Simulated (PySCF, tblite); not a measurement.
**C₆H₇FO: geometry, infrared bands and NMR shifts**

Aim: predict the infrared bands and NMR shifts of C₆H₇FO (`CC#CC(=O)[C@H](C)F`).

The runs use tblite 0.8.0 and PySCF 2.14.0, with density-fitted response routines of our own; the level of theory stands in each step. All values are computed, except where a source is named. Atoms count from 0, in the outputs and in this text.

### Step 1. Starting geometry

15 atoms, charge 0, multiplicity 1; geometry from: force field or distance geometry start.

Bonds of the start (Å): C0–C1 1.48, C1–C2 1.18, C2–C3 1.46, C3–O4 1.21, C3–C5 1.52, C5–C6 1.52, C5–F7 1.38, C0–H8 1.10, C0–H9 1.09, C0–H10 1.09, C5–H11 1.10, C6–H12 1.09, C6–H13 1.09, C6–H14 1.10.

### Step 2. Optimising the geometry with GFN2-xTB

The job: settings as JSON, then the geometry in Å.

```
{"job": {"kind": "relax", "xc": "GFN2-xTB", "basis": "xTB"}, "charge": 0, "multiplicity": 1}
C      3.263300    -0.360700     1.282700
C      1.963000    -0.354000     0.578500
C      0.921400    -0.360600     0.017000
C     -0.358200    -0.349400    -0.692100
O     -0.389100    -0.688800    -1.857000
C     -1.589000    -0.019900     0.138700
C     -2.628800     0.704900    -0.692300
F     -1.284900     0.778800     1.221000
H      3.275500     0.397300     2.073200
H      3.444100    -1.332200     1.749100
H      4.069200    -0.144400     0.587200
H     -1.996100    -0.958800     0.537100
H     -2.232900     1.642000    -1.074500
H     -2.962300     0.090600    -1.534700
H     -3.499600     0.963300    -0.068000
```

Command:

```bash
$ OMP_NUM_THREADS=1 python probes_run.py task.json out
```

One launch serves the whole session: the jobs run in the order shown.

The log of the run:

```text
step      E/eV     max force
  0    -683.91845    3.680
  1    -683.73420    7.231
  2    -684.01424    0.923
  3    -684.02485    0.309
  4    -684.03141    0.334
  5    -684.03600    0.205
  6    -684.03838    0.235
  7    -684.04096    0.202
  8    -684.04323    0.130
  9    -684.04436    0.087
 10    -684.04523    0.080
 11    -684.04597    0.066
 12    -684.04658    0.055
 13    -684.04706    0.053
 14    -684.04748    0.060
 15    -684.04785    0.049
 16    -684.04816    0.048
 17    -684.04847    0.045
 18    -684.04885    0.055
 19    -684.04932    0.059
 20    -684.04980    0.055
 21    -684.05017    0.047
 22    -684.05042    0.041
 23    -684.05060    0.032
 24    -684.05077    0.035
 25    -684.05096    0.035
 26    -684.05119    0.051
 27    -684.05149    0.063
 28    -684.05186    0.064
 29    -684.05232    0.058
 30    -684.05286    0.075
 31    -684.05346    0.077
 32    -684.05403    0.062
 33    -684.05445    0.044
 34    -684.05472    0.036
 35    -684.05492    0.039
 36    -684.05512    0.036
 37    -684.05530    0.038
 38    -684.05544    0.028
 39    -684.05553    0.022
 40    -684.05562    0.028
 41    -684.05572    0.032
 42    -684.05583    0.027
 43    -684.05590    0.019
 44    -684.05595    0.017
 45    -684.05600    0.020
 46    -684.05606    0.027
 47    -684.05613    0.031
 48    -684.05620    0.031
 49    -684.05628    0.031
 50    -684.05636    0.030
 51    -684.05644    0.020
 52    -684.05650    0.022
 53    -684.05655    0.022
 54    -684.05662    0.030
 55    -684.05671    0.031
 56    -684.05682    0.026
 57    -684.05693    0.028
 58    -684.05705    0.041
 59    -684.05723    0.048
 60    -684.05743    0.047
 61    -684.05762    0.049
 62    -684.05777    0.048
 63    -684.05795    0.045
 64    -684.05826    0.063
 65    -684.05874    0.072
 66    -684.05930    0.065
 67    -684.05978    0.051
 68    -684.06013    0.041
 69    -684.06042    0.050
 70    -684.06067    0.083
 71    -684.06103    0.049
 72    -684.06128    0.039
 73    -684.06144    0.038
 74    -684.06156    0.037
 75    -684.06191    0.052
 76    -684.06233    0.063
 77    -684.06271    0.053
 78    -684.06293    0.062
 79    -684.06331    0.050
 80    -684.06365    0.045
 81    -684.06428    0.040
 82    -684.06445    0.041
 83    -684.06465    0.036
 84    -684.06500    0.033
 85    -684.06520    0.042
 86    -684.06548    0.041
 87    -684.06568    0.032
 88    -684.06584    0.030
 89    -684.06593    0.024
 90    -684.06599    0.023
 91    -684.06603    0.024
 92    -684.06607    0.034
 93    -684.06611    0.017
 94    -684.06614    0.012
 95    -684.06616    0.012
 96    -684.06618    0.014
 97    -684.06621    0.013
 98    -684.06624    0.015
 99    -684.06629    0.017
100    -684.06635    0.027
101    -684.06642    0.030
102    -684.06648    0.038
103    -684.06661    0.019
104    -684.06671    0.022
105    -684.06676    0.074
106    -684.06680    0.044
107    -684.06683    0.008
```

Step by step: (not every step is listed) (the energy doesn't fall at every step)

| step | energy from step 0 (eV) | largest force (eV/Å) |
| --- | --- | --- |
| 0 | 0.0000 | 3.6796 |
| 1 | 0.1843 | 7.2309 |
| 2 | -0.0958 | 0.9226 |
| 3 | -0.1064 | 0.3090 |
| 4 | -0.1130 | 0.3340 |
| 5 | -0.1175 | 0.2050 |
| 6 | -0.1199 | 0.2350 |
| 7 | -0.1225 | 0.2024 |
| 8 | -0.1248 | 0.1303 |
| 17 | -0.1300 | 0.0450 |
| 26 | -0.1327 | 0.0508 |
| 35 | -0.1365 | 0.0388 |
| 44 | -0.1375 | 0.0167 |
| 53 | -0.1381 | 0.0225 |
| 62 | -0.1393 | 0.0478 |
| 71 | -0.1426 | 0.0494 |
| 80 | -0.1452 | 0.0451 |
| 89 | -0.1475 | 0.0242 |
| 98 | -0.1478 | 0.0150 |
| 102 | -0.1480 | 0.0385 |
| 103 | -0.1482 | 0.0187 |
| 104 | -0.1483 | 0.0225 |
| 105 | -0.1483 | 0.0740 |
| 106 | -0.1483 | 0.0435 |
| 107 | -0.1484 | 0.0084 |

Close pairs (by a distance rule), those that changed most:

| bond | before (Å) | after (Å) | change (Å) |
| --- | --- | --- | --- |
| C0–C1 | 1.479 | 1.438 | -0.041 |
| C2–C3 | 1.463 | 1.425 | -0.038 |
| C1–C2 | 1.183 | 1.205 | +0.022 |
| C6–H14 | 1.102 | 1.087 | -0.015 |
| C3–C5 | 1.521 | 1.532 | +0.011 |
| C5–C6 | 1.516 | 1.524 | +0.009 |
| C6–H13 | 1.095 | 1.086 | -0.008 |
| C0–H8 | 1.095 | 1.089 | -0.006 |

The final coordinates are the input of the step that follows.

### Step 3. Infrared spectrum with GFN2-xTB

The job: settings as JSON, then the geometry in Å.

```
{"job": {"kind": "ir", "xc": "GFN2-xTB", "basis": "xTB"}, "charge": 0, "multiplicity": 1}
C      3.104356    -0.097025     1.174108
C      1.841701    -0.351071     0.535410
C      0.780965    -0.560029     0.002368
C     -0.471716    -0.811787    -0.628007
O     -0.602843    -1.374886    -1.689214
C     -1.687576    -0.275533     0.134161
C     -2.267610     0.928556    -0.598648
F     -1.342524     0.087148     1.420336
H      2.997361     0.691488     1.917951
H      3.447745    -1.006382     1.666692
H      3.843482     0.199968     0.430792
H     -2.432921    -1.076822     0.225549
H     -1.540822     1.738432    -0.607611
H     -2.503836     0.646110    -1.620513
H     -3.170176     1.269825    -0.097527
```

The log of the run:

```text
mode    cm-1     km/mol
  1     -22.8      0.34
  2      16.5      7.61
  3      74.1      2.23
  4     136.4      0.50
  5     191.3      0.72
  6     220.7      6.56
  7     250.7      1.65
  8     302.3      8.22
  9     329.9      0.64
 10     376.4      8.67
 11     472.7      5.48
 12     586.2     23.70
 13     643.7      8.90
 14     697.2     13.30
 15     909.1     29.23
 16     960.0    115.03
 17     999.8     12.64
 18    1022.2      7.18
 19    1049.3      7.20
 20    1084.2     31.48
 21    1123.4     44.13
 22    1233.1      0.50
 23    1244.8     44.11
 24    1276.2     25.35
 25    1377.7      8.76
 26    1388.8     10.65
 27    1432.1     10.50
 28    1433.8      9.97
 29    1467.2      7.17
 30    1482.0      3.63
 31    1729.8    364.19
 32    2342.7    364.76
 33    2907.7     21.65
 34    3008.4      7.73
 35    3012.7      9.72
 36    3016.2     10.37
 37    3040.1     17.13
 38    3043.8     14.66
 39    3059.7      8.12
```

The strongest bands and the atoms that carry them (share of the mass-weighted mode):

| cm⁻¹ | km/mol | atoms |
| --- | --- | --- |
| 909 | 29.2 | H13 23 %, C6 18 %, F7 16 %, C5 12 % |
| 960 | 115.0 | C3 23 %, H14 20 %, H13 11 % |
| 1084 | 31.5 | C5 53 %, C6 22 %, H12 10 % |
| 1123 | 44.1 | C5 31 %, H11 17 %, H13 14 %, C6 11 % |
| 1245 | 44.1 | C3 32 %, C2 20 %, C1 18 % |
| 1276 | 25.4 | H11 73 %, C5 18 % |
| 1730 | 364.2 | C3 61 %, O4 38 % |
| 2343 | 364.8 | C1 51 %, C2 48 % |

### Step 4. NMR shieldings: PBE0/pcSseg-1

Settings changed since step 3:

```diff
@@ -1,2 +1,2 @@
-{"job": {"kind": "ir", "xc": "GFN2-xTB", "basis": "xTB"}, "charge": 0, "multiplicity": 1}
+{"job": {"kind": "nmr", "xc": "PBE0", "basis": "pcSseg-1"}, "charge": 0, "multiplicity": 1}
 C      3.104356    -0.097025     1.174108
```

With the program's defaults for keys left out, this is: GIAO PBE0/pcSseg-1 NMR shielding, non-relativistic, gas phase.

The log of the run:

```text
coarse grid: 13032 points
cycle   1  E = -407.1211988954  dE =  1.178e+00  |g| = 9.118e-01  |ddm| = 3.843e+00
cycle   2  E = -406.6606985570  dE =  4.605e-01  |g| = 1.799e+00  |ddm| = 3.208e+00
cycle   3  E = -407.2684136470  dE = -6.077e-01  |g| = 2.442e-01  |ddm| = 2.471e+00
cycle   4  E = -407.2804576757  dE = -1.204e-02  |g| = 8.893e-02  |ddm| = 3.219e-01
cycle   5  E = -407.2817129274  dE = -1.255e-03  |g| = 2.800e-02  |ddm| = 8.955e-02
cycle   6  E = -407.2818470033  dE = -1.341e-04  |g| = 1.142e-02  |ddm| = 2.707e-02
cycle   7  E = -407.2818739771  dE = -2.697e-05  |g| = 4.587e-03  |ddm| = 1.034e-02
cycle   8  E = -407.2818783667  dE = -4.390e-06  |g| = 1.019e-03  |ddm| = 3.703e-03
final grid: 127664 points
cycle   9  E = -407.3483295942  dE = -2.035e-05  |g| = 1.312e-02  |ddm| = 5.387e-02
cycle  10  E = -407.3482369283  dE =  9.267e-05  |g| = 2.551e-02  |ddm| = 3.554e-02
cycle  11  E = -407.3483632459  dE = -1.263e-04  |g| = 2.753e-03  |ddm| = 2.532e-02
cycle  12  E = -407.3483648004  dE = -1.554e-06  |g| = 3.889e-04  |ddm| = 2.330e-03
cycle  13  E = -407.3483648172  dE = -1.685e-08  |g| = 1.987e-04  |ddm| = 4.749e-04
cycle  14  E = -407.3483648238  dE = -6.606e-09  |g| = 8.969e-05  |ddm| = 1.839e-04
cycle  15  E = -407.3483648258  dE = -1.916e-09  |g| = 1.776e-05  |ddm| = 7.724e-05
cycle  16  E = -407.3483648258  dE = -6.162e-11  |g| = 4.201e-06  |ddm| = 1.935e-05
converged SCF energy = -407.3483648258

GIAO shielding tensors (ppm)
atom      isotropic    diamagn.    paramagn.     s11        s22        s33       span
  0 C      181.356     254.758     -73.401    173.917    175.077    195.076     21.159
  1 C       77.876     266.723    -188.847      8.318     19.918    205.394    197.076
  2 C      104.441     259.020    -154.579     18.044     23.074    272.204    254.161
  3 C       -8.288     251.982    -260.269    -98.323    -13.557     87.017    185.339
  4 O     -332.527     400.468    -732.995   -929.257   -445.542    377.217   1306.473
  5 C       89.186     243.659    -154.473     64.173     78.210    125.174     61.001
  6 C      164.849     248.971     -84.122    143.033    166.057    185.458     42.425
  7 F      383.652     477.378     -93.725    346.801    393.427    410.728     63.927
  8 H       29.424      30.365      -0.941     24.210     28.020     36.042     11.832
  9 H       29.380      27.395       1.985     24.729     27.342     36.069     11.340
 10 H       29.393      28.153       1.241     24.455     27.505     36.219     11.764
 11 H       26.852      29.484      -2.632     23.269     27.201     30.086      6.817
 12 H       30.289      30.638      -0.349     26.613     29.620     34.632      8.019
 13 H       30.385      29.068       1.317     26.151     28.581     36.423     10.272
 14 H       30.084      27.871       2.213     26.658     27.557     36.037      9.378
```

Run time: 23 s. Hardware: 1 thread of Arm Neoverse V2, shared host; peak memory 0.76 GiB.

The references, computed at this level on geometries of the same kind, shield at (ppm): 1H TMS 31.72, 13C TMS 186.9, 19F CFCl3 170.9, 17O H2O 336.1. Their shielding less the atom's gives the shift. The references are single molecules in the gas phase, so shifts against H2O, NH3 or PH3 are not on the usual liquid scales. Atoms listed in one row are averaged.

| atoms | environment | σ (ppm) | δ (ppm) | δ scaled to CDCl3 |
| --- | --- | --- | --- | --- |
| C3 | carbonyl carbon of an ynone | -8.3 | 195.2 | 188.6 |
| C1 | alkyne carbon | 77.9 | 109.0 | 104.5 |
| C5 | sp3 CH bonded to F, α to a carbonyl | 89.2 | 97.7 | 93.5 |
| C2 | alkyne carbon | 104.4 | 82.5 | 78.6 |
| C6 | methyl carbon | 164.8 | 22.1 | 19.6 |
| C0 | propargylic methyl carbon | 181.4 | 5.6 | 3.5 |
| H11 | hydrogen on an sp3 CH bonded to F, α to a carbonyl | 26.85 | 4.87 | 4.69 |
| H8, H9, H10 | hydrogen on a propargylic methyl carbon | 29.40 | 2.32 | 2.29 |
| H12, H13, H14 | hydrogen on a methyl carbon | 30.25 | 1.46 | 1.49 |
| O4 | ketone oxygen | -332.5 | 668.6 | – |
| F7 | fluorine on an sp3 carbon | 383.7 | -212.7 | – |

The scaled column applies a straight-line fit of computed shieldings to shifts measured in CDCl3, and one for carbons that bear F (root-mean-square error 0.16 ppm for H, 1.9 ppm for C).

Charges from the same density, by scheme (e):

| atoms | Mulliken | IAO | Hirshfeld | ESP fit |
| --- | --- | --- | --- | --- |
| C0 | -0.19 | -0.44 | -0.09 | -0.55 |
| C1 | -0.19 | 0.04 | 0.01 | 0.28 |
| C2 | 0.06 | -0.12 | -0.08 | -0.45 |
| C3 | 0.11 | 0.35 | 0.15 | 0.61 |
| O4 | -0.34 | -0.40 | -0.23 | -0.47 |
| C5 | 0.14 | 0.14 | 0.06 | 0.25 |
| C6 | -0.27 | -0.43 | -0.12 | -0.36 |
| F7 | -0.32 | -0.33 | -0.11 | -0.27 |

Mayer bond orders: C0–C1 1.23, C1–C2 2.37, C2–C3 0.99, C3–O4 1.95, C3–C5 0.96, C5–C6 1.03, C5–F7 0.90.

### Step 5. Results

```
                                                              quantity                                    value
                             strongest single infrared mode (GFN2-xTB)                    2343 cm⁻¹, 365 km/mol
                                          zero-point energy (GFN2-xTB)                            70.0 kcal/mol
                                13C shifts against TMS (PBE0/pcSseg-1)  195.2, 109.0, 97.7, 82.5, 22.1, 5.6 ppm
1H shifts against TMS (PBE0/pcSseg-1, means over atoms taken as alike)                     4.87, 2.32, 1.46 ppm
                                17O shifts against H2O (PBE0/pcSseg-1)                                668.6 ppm
                              19F shifts against CFCl3 (PBE0/pcSseg-1)                               -212.7 ppm
```

**Reading.** The optimisation took 107 steps and gained 0.148 eV; among the bonded pairs, C0–C1 changed most, from 1.479 to 1.438 Å. The lowest mode is imaginary (23i cm⁻¹), so the xTB geometry is not a minimum. The strongest single mode, at 2343 cm⁻¹, moves mainly C1 and C2. GFN2-xTB is a fitted tight-binding method: band positions and strengths are rough. Its intensities can rank the bands wrongly. The most deshielded hydrogen is H11 (hydrogen on an sp3 CH bonded to F, α to a carbonyl), at 4.87 ppm: its carbon carries F, an electronegative neighbour. At PBE0/pcSseg-1: The widest tensor belongs to O4: span 1306 ppm, with a paramagnetic part of -733 ppm.
